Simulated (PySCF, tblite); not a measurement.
**C₆H₁₀BrFSi: geometry, infrared bands and NMR shifts**

Wanted: the infrared bands and NMR shifts of C₆H₁₀BrFSi (`C=CC/C(=C\Br)[SiH2]CF`), by calculation.

The runs use tblite 0.8.0 and PySCF 2.14.0, with density-fitted response routines of our own; the level of theory stands in each step. All values are computed, except where a source is named. Atoms count from 0, in the outputs and in this text.

## 1. The starting structure

19 atoms, charge 0, multiplicity 1; geometry from: force field or distance geometry start.

Bonds of the start (Å): C0–C1 1.33, C1–C2 1.49, C2–C3 1.47, C3–C4 1.33, C4–Br5 1.91, C3–Si6 1.86, Si6–C7 1.86, C7–F8 1.37, C0–H9 1.10, C0–H10 1.09, C1–H11 1.11, C2–H12 1.12, C2–H13 1.09, C4–H14 1.11, Si6–H15 1.48, Si6–H16 1.48, C7–H17 1.10, C7–H18 1.13.

## 2. Optimising the geometry with GFN2-xTB

What the job is given:

```
{"job": {"kind": "relax", "xc": "GFN2-xTB", "basis": "xTB"}, "charge": 0, "multiplicity": 1}
C     -3.191600    -0.315400     0.480100
C     -1.908100    -0.633800     0.600600
C     -1.004500    -0.581500    -0.580500
C      0.122700     0.360200    -0.462200
C      0.295900     1.394000    -1.284600
Br    -0.919600     1.749000    -2.714700
Si     1.329900     0.045300     0.915900
C      3.021000    -0.243900     0.192700
F      3.726900     0.929400     0.283300
H     -3.560700    -0.012500    -0.507400
H     -3.894600    -0.340900     1.315100
H     -1.502200    -0.948200     1.579700
H     -1.663900    -0.198300    -1.398100
H     -0.731000    -1.609300    -0.822400
H      1.181600     2.030500    -1.092800
H      1.335000     1.226200     1.803400
H      0.978300    -1.169500     1.680800
H      2.881500    -0.627100    -0.824900
H      3.493700    -1.044800     0.828500
```

Command:

```bash
OMP_NUM_THREADS=1 python probes_run.py task.json out
```

One launch serves the whole session: the jobs run in the order shown.

The log of the run:

```text
step      E/eV     max force
  0    -772.83013    1.816
  1    -773.00387    0.912
  2    -773.10598    0.774
  3    -773.17811    0.687
  4    -773.22328    0.531
  5    -773.24295    0.389
  6    -773.25781    0.370
  7    -773.26903    0.248
  8    -773.27982    0.238
  9    -773.28880    0.181
 10    -773.29532    0.261
 11    -773.30207    0.285
 12    -773.30864    0.194
 13    -773.31344    0.167
 14    -773.31625    0.113
 15    -773.31816    0.110
 16    -773.31967    0.086
 17    -773.32114    0.088
 18    -773.32264    0.094
 19    -773.32394    0.081
 20    -773.32486    0.059
 21    -773.32553    0.057
 22    -773.32610    0.063
 23    -773.32669    0.048
 24    -773.32726    0.066
 25    -773.32782    0.069
 26    -773.32845    0.066
 27    -773.32928    0.079
 28    -773.33029    0.067
 29    -773.33140    0.075
 30    -773.33262    0.075
 31    -773.33400    0.101
 32    -773.33566    0.094
 33    -773.33759    0.092
 34    -773.33960    0.109
 35    -773.34168    0.126
 36    -773.34417    0.137
 37    -773.34710    0.122
 38    -773.35009    0.110
 39    -773.35300    0.114
 40    -773.35595    0.119
 41    -773.35886    0.101
 42    -773.36144    0.096
 43    -773.35832    0.391
 44    -773.36475    0.098
 45    -773.36608    0.088
 46    -773.37011    0.139
 47    -773.37162    0.083
 48    -773.37311    0.091
 49    -773.37569    0.082
 50    -773.37676    0.071
 51    -773.37800    0.067
 52    -773.37910    0.070
 53    -773.38005    0.071
 54    -773.38079    0.063
 55    -773.38147    0.071
 56    -773.38208    0.073
 57    -773.38261    0.061
 58    -773.38301    0.046
 59    -773.38333    0.037
 60    -773.38370    0.049
 61    -773.38418    0.058
 62    -773.38469    0.048
 63    -773.38512    0.044
 64    -773.38546    0.040
 65    -773.38581    0.043
 66    -773.38621    0.051
 67    -773.38660    0.048
 68    -773.38691    0.034
 69    -773.38710    0.028
 70    -773.38724    0.028
 71    -773.38738    0.027
 72    -773.38752    0.031
 73    -773.38764    0.026
 74    -773.38776    0.027
 75    -773.38787    0.023
 76    -773.38798    0.020
 77    -773.38809    0.019
 78    -773.38817    0.019
 79    -773.38824    0.020
 80    -773.38831    0.019
 81    -773.38839    0.021
 82    -773.38846    0.019
 83    -773.38852    0.020
 84    -773.38859    0.018
 85    -773.38866    0.017
 86    -773.38874    0.017
 87    -773.38881    0.016
 88    -773.38889    0.019
 89    -773.38898    0.024
 90    -773.38911    0.027
 91    -773.38927    0.029
 92    -773.38943    0.030
 93    -773.38958    0.032
 94    -773.38977    0.038
 95    -773.39007    0.051
 96    -773.39053    0.063
 97    -773.39112    0.067
 98    -773.39171    0.058
 99    -773.39225    0.052
100    -773.39272    0.050
101    -773.39318    0.058
102    -773.39365    0.067
103    -773.39403    0.068
104    -773.39436    0.055
105    -773.39466    0.037
106    -773.39501    0.049
107    -773.39528    0.069
108    -773.39570    0.073
109    -773.39602    0.036
110    -773.39621    0.031
111    -773.39634    0.037
112    -773.39653    0.047
113    -773.39679    0.038
114    -773.39699    0.026
115    -773.39713    0.029
116    -773.39732    0.043
117    -773.39749    0.038
118    -773.39765    0.029
119    -773.39776    0.024
120    -773.39786    0.027
121    -773.39803    0.041
122    -773.39823    0.044
123    -773.39841    0.032
124    -773.39855    0.034
125    -773.39868    0.029
126    -773.39882    0.030
127    -773.39897    0.026
128    -773.39912    0.032
129    -773.39927    0.028
130    -773.39941    0.026
131    -773.39952    0.021
132    -773.39960    0.020
133    -773.39967    0.019
134    -773.39977    0.032
135    -773.39991    0.034
136    -773.40009    0.032
137    -773.40025    0.029
138    -773.40036    0.024
139    -773.40044    0.020
140    -773.40052    0.023
141    -773.40062    0.021
142    -773.40073    0.022
143    -773.40085    0.024
144    -773.40094    0.022
145    -773.40103    0.020
146    -773.40112    0.019
147    -773.40121    0.018
148    -773.40131    0.022
149    -773.40141    0.026
150    -773.40155    0.032
151    -773.40173    0.036
152    -773.40196    0.028
153    -773.40218    0.028
154    -773.40232    0.025
155    -773.40238    0.039
156    -773.40247    0.022
157    -773.40255    0.015
158    -773.40265    0.017
159    -773.40270    0.016
160    -773.40275    0.016
161    -773.40281    0.013
162    -773.40287    0.017
163    -773.40296    0.019
164    -773.40304    0.020
165    -773.40312    0.019
166    -773.40319    0.021
167    -773.40328    0.019
168    -773.40337    0.020
169    -773.40344    0.017
170    -773.40349    0.013
171    -773.40353    0.017
172    -773.40356    0.015
173    -773.40360    0.012
174    -773.40364    0.013
175    -773.40368    0.016
176    -773.40372    0.016
177    -773.40376    0.012
178    -773.40379    0.012
179    -773.40381    0.010
```

Along the way: (not every step is listed)

```tsv
step	energy from step 0 (eV)	largest force (eV/Å)
0	0.0000	1.8160
1	-0.1737	0.9117
2	-0.2758	0.7735
3	-0.3480	0.6869
4	-0.3931	0.5309
5	-0.4128	0.3890
6	-0.4277	0.3698
7	-0.4389	0.2481
8	-0.4497	0.2381
24	-0.4971	0.0663
40	-0.5258	0.1191
56	-0.5519	0.0735
72	-0.5574	0.0313
88	-0.5588	0.0191
104	-0.5642	0.0548
120	-0.5677	0.0267
136	-0.5700	0.0321
152	-0.5718	0.0282
168	-0.5732	0.0200
174	-0.5735	0.0129
175	-0.5735	0.0163
176	-0.5736	0.0162
177	-0.5736	0.0121
178	-0.5737	0.0121
179	-0.5737	0.0098
```

Close pairs (by a distance rule), those that changed most:

```tsv
bond	before (Å)	after (Å)	change (Å)
Si6–C7	1.862	1.917	+0.055
C7–H18	1.127	1.092	-0.035
C3–Si6	1.859	1.892	+0.033
C2–C3	1.474	1.505	+0.031
C4–H14	1.107	1.077	-0.030
C2–H12	1.118	1.091	-0.027
C1–H11	1.106	1.083	-0.023
C0–H9	1.097	1.078	-0.019
```

The final coordinates are the input of the step that follows.

## 3. Infrared spectrum with GFN2-xTB

What the job is given:

```
{"job": {"kind": "ir", "xc": "GFN2-xTB", "basis": "xTB"}, "charge": 0, "multiplicity": 1}
C     -3.212773     0.214253     0.419691
C     -2.058619    -0.396849     0.604231
C     -1.160098    -0.845681    -0.510034
C      0.100508    -0.024803    -0.483276
C      0.282865     1.031758    -1.264320
Br    -0.963671     1.643444    -2.561926
Si     1.394847    -0.489642     0.815826
C      3.121915     0.142626     0.274010
F      3.130327     1.522884     0.215557
H     -3.596651     0.414909    -0.566944
H     -3.824489     0.538084     1.244230
H     -1.679574    -0.583961     1.600789
H     -1.672642    -0.729475    -1.466569
H     -0.909810    -1.900087    -0.370123
H      1.161198     1.654580    -1.242929
H      1.071172     0.113618     2.110480
H      1.485309    -1.951731     0.903495
H      3.420520    -0.208487    -0.716851
H      3.899862    -0.136191     0.987201
```

The log of the run:

```text
mode    cm-1     km/mol
  1      14.4      1.40
  2      26.2      0.82
  3      64.3      1.87
  4      70.2      2.61
  5      98.2      0.67
  6     148.4      1.45
  7     166.1      1.90
  8     209.4      0.42
  9     231.2      4.99
 10     282.0      9.60
 11     321.6      5.97
 12     429.9     11.38
 13     455.8     16.52
 14     511.8     62.52
 15     593.2      7.95
 16     630.9      9.04
 17     651.9     49.53
 18     676.3     55.07
 19     705.2     43.05
 20     734.5     51.99
 21     755.7    168.02
 22     785.7    106.53
 23     792.6    241.98
 24     898.7     12.45
 25     928.0      3.86
 26     961.2      9.52
 27    1023.7     16.14
 28    1029.7     37.21
 29    1070.4     40.90
 30    1134.1      5.91
 31    1190.7      2.87
 32    1206.0     21.70
 33    1261.9     13.08
 34    1269.2     59.72
 35    1278.5      1.27
 36    1296.8      5.50
 37    1411.3      0.46
 38    1447.0      2.85
 39    1468.3      9.86
 40    1620.7    160.77
 41    1716.3     10.44
 42    2239.6    299.93
 43    2263.5    221.90
 44    2956.0     37.36
 45    2959.5     27.11
 46    2971.5     23.25
 47    2986.9     29.50
 48    3051.9     44.48
 49    3100.2      5.84
 50    3103.6     13.75
 51    3130.0     47.76
```

Which atoms move in the most intense modes:

```tsv
cm⁻¹	km/mol	atoms
512	62.5	C3 30 %, H16 17 %, H15 15 %, Si6 14 %
756	168.0	H16 38 %, H15 25 %, Si6 14 %
786	106.5	H14 52 %, C4 12 %
793	242.0	H14 22 %, Si6 15 %, H18 10 %
1269	59.7	H14 54 %
1621	160.8	C3 56 %, C4 40 %
2240	299.9	H16 96 %
2264	221.9	H15 96 %
```

## 4. Shielding tensors: PBE0/pcSseg-1

Same as in step 3 but for these lines:

```diff
@@ -1,2 +1,2 @@
-{"job": {"kind": "ir", "xc": "GFN2-xTB", "basis": "xTB"}, "charge": 0, "multiplicity": 1}
+{"job": {"kind": "nmr", "xc": "PBE0", "basis": "pcSseg-1"}, "charge": 0, "multiplicity": 1}
 C     -3.212773     0.214253     0.419691
```

With the program's defaults for keys left out, this is: GIAO PBE0/pcSseg-1 NMR shielding, non-relativistic, gas phase.

The log of the run:

```text
coarse grid: 74848 points
cycle   1  E = -3196.8967639172  dE = -2.869e-01  |g| = 8.633e-01  |ddm| = 4.055e+00
cycle   2  E = -3196.8682529838  dE =  2.851e-02  |g| = 7.853e-01  |ddm| = 9.833e-01
cycle   3  E = -3196.9551196821  dE = -8.687e-02  |g| = 2.322e-01  |ddm| = 7.049e-01
cycle   4  E = -3196.9639477400  dE = -8.828e-03  |g| = 6.833e-02  |ddm| = 2.013e-01
cycle   5  E = -3196.9649019886  dE = -9.542e-04  |g| = 2.486e-02  |ddm| = 7.474e-02
cycle   6  E = -3196.9650390909  dE = -1.371e-04  |g| = 5.070e-03  |ddm| = 2.179e-02
cycle   7  E = -3196.9650448565  dE = -5.766e-06  |g| = 1.082e-03  |ddm| = 5.410e-03
final grid: 157576 points
cycle   8  E = -3196.9651061749  dE =  1.303e-07  |g| = 1.445e-03  |ddm| = 3.444e-03
cycle   9  E = -3196.9651053287  dE =  8.462e-07  |g| = 2.306e-03  |ddm| = 3.390e-03
cycle  10  E = -3196.9651067097  dE = -1.381e-06  |g| = 2.845e-04  |ddm| = 2.102e-03
cycle  11  E = -3196.9651067291  dE = -1.944e-08  |g| = 4.801e-05  |ddm| = 2.512e-04
cycle  12  E = -3196.9651067296  dE = -5.139e-10  |g| = 1.317e-05  |ddm| = 5.107e-05
converged SCF energy = -3196.9651067296

GIAO shielding tensors (ppm)
atom      isotropic    diamagn.    paramagn.     s11        s22        s33       span
  0 C       63.368     251.894    -188.525    -45.636     77.878    157.863    203.499
  1 C       45.276     258.203    -212.928    -75.580     51.747    159.660    235.240
  2 C      141.642     245.267    -103.625    125.419    146.305    153.202     27.784
  3 C       41.489     263.412    -221.923    -63.070     25.775    161.762    224.831
  4 C       46.224     251.657    -205.433    -48.864     72.560    114.975    163.839
  5 Br    2085.798    3124.262   -1038.464   1408.859   2157.797   2690.737   1281.878
  6 Si     399.737     881.582    -481.845    360.803    404.468    433.939     73.136
  7 C      107.816     247.909    -140.093     59.342     85.136    178.970    119.629
  8 F      475.153     475.423      -0.270    413.241    490.695    521.522    108.281
  9 H       26.033      30.743      -4.709     22.194     25.579     30.327      8.134
 10 H       26.356      28.558      -2.202     23.714     25.201     30.152      6.438
 11 H       25.681      32.064      -6.383     22.939     24.743     29.361      6.421
 12 H       27.856      32.411      -4.555     24.094     28.794     30.681      6.588
 13 H       28.830      30.696      -1.866     25.247     27.644     33.600      8.353
 14 H       24.825      31.791      -6.966     17.235     24.900     32.340     15.105
 15 H       26.858      29.832      -2.974     23.126     25.742     31.707      8.581
 16 H       27.490      30.015      -2.525     23.981     26.391     32.099      8.118
 17 H       26.523      29.430      -2.907     22.728     26.180     30.661      7.933
 18 H       26.578      27.186      -0.609     22.073     26.398     31.262      9.190
```

Run time: 1.7 min. Hardware: 1 thread of Arm Neoverse N1, shared host; peak memory 0.99 GiB.

Shifts follow as δ = σ(reference) − σ, with reference shieldings (ppm) from runs at the same level and on the same kind of geometry: ¹H TMS 31.72, ¹³C TMS 186.9, ²⁹Si TMS 349.2, ¹⁹F CFCl3 170.9, ⁷⁹Br HBr 2622. The references are single molecules in the gas phase, so shifts against H2O, NH3, PH3, H3PO4 or CFCl3 are not on the usual liquid scales and can be off by tens of ppm. Atoms listed in one row are averaged.

```tsv
atoms	environment	σ (ppm)	δ (ppm)	δ scaled to CDCl3
C3	fully substituted alkene carbon	41.5	145.4	140.0
C1	alkene CH	45.3	141.6	136.3
C4	alkene CH	46.2	140.7	120.6
C0	terminal =CH2 carbon	63.4	123.6	118.7
C7	sp3 CH2 bonded to F and Si	107.8	79.1	75.3
C2	allylic sp3 CH2	141.6	45.3	42.3
H14	hydrogen on an alkene CH	24.83	6.89	6.60
H11	hydrogen on an alkene CH	25.68	6.04	5.80
H9	hydrogen on a terminal =CH2 carbon	26.03	5.68	5.46
H10	hydrogen on a terminal =CH2 carbon	26.36	5.36	5.16
H17, H18	hydrogen on an sp3 CH2 bonded to F and Si	26.55	5.17	4.98
H15, H16	hydrogen on a silicon bonded to 2 C	27.17	4.54	–
H12, H13	hydrogen on an allylic sp3 CH2	28.34	3.37	3.29
Br5	bromine bonded to C	2086	536	–
Si6	silicon bonded to 2 C, 2 H	399.7	-50.6	–
F8	fluorine on an sp3 carbon	475.2	-304.2	–
```

The scaled column applies a straight-line fit of computed shieldings to shifts measured in CDCl3, with any fitted terms for Cl, Br or S neighbours, and one for carbons that bear F (root-mean-square error 0.16 ppm for H, 1.9 ppm for C).

Charges from the same density, by scheme (e):

```tsv
atoms	Mulliken	IAO	Hirshfeld	ESP fit
C0	-0.13	-0.31	-0.10	-0.51
C1	-0.24	-0.13	-0.04	0.04
C2	-0.10	-0.26	-0.08	-0.32
C3	-0.48	-0.26	-0.09	0.09
C4	-0.03	-0.21	-0.05	-0.36
Br5	-0.12	0.00	0.00	-0.03
Si6	0.70	0.75	0.34	0.35
C7	-0.15	-0.23	-0.06	-0.12
F8	-0.34	-0.33	-0.12	-0.21
```

Mayer bond orders: C0–C1 2.00, C1–C2 1.00, C2–C3 1.02, C3–C4 1.85, C4–Br5 1.04, C3–Si6 0.84, Si6–C7 0.91, C7–F8 0.83.

## 5. Summary of results

| quantity | value |
| --- | --- |
| strongest single infrared mode (GFN2-xTB) | 2240 cm⁻¹, 300 km/mol |
| zero-point energy (GFN2-xTB) | 86.2 kcal/mol |
| ¹³C shifts against TMS (PBE0/pcSseg-1) | 145.4, 141.6, 140.7, 123.6, 79.1, 45.3 ppm |
| ¹H shifts against TMS (PBE0/pcSseg-1, means over atoms taken as alike) | 6.89, 6.04, 5.68, 5.36, 5.17, 4.54, 3.37 ppm |
| ⁷⁹Br shifts against HBr (PBE0/pcSseg-1) | 536 ppm |
| ²⁹Si shifts against TMS (PBE0/pcSseg-1) | -50.6 ppm |
| ¹⁹F shifts against CFCl3 (PBE0/pcSseg-1) | -304.2 ppm |

Relaxing lowered the energy by 0.574 eV in 179 steps; the close pair that moved most is Si6–C7, from 1.862 to 1.917 Å. No mode is imaginary among the 51: a minimum at this level. The strongest single mode, at 2240 cm⁻¹, moves mainly H16. GFN2-xTB is a fitted tight-binding method: band positions and strengths are rough. Its intensities can rank the bands wrongly. C4 stands next to heavy halogen, whose spin-orbit shielding this run leaves out, so the computed shift lies too far downfield, most of all for carbon beside Br or I. At PBE0/pcSseg-1: The largest span, 1282 ppm, is at Br5, where the paramagnetic term is -1038 ppm. Spin-orbit coupling is left out, which matters for shieldings and couplings at and beside the heavy atoms.
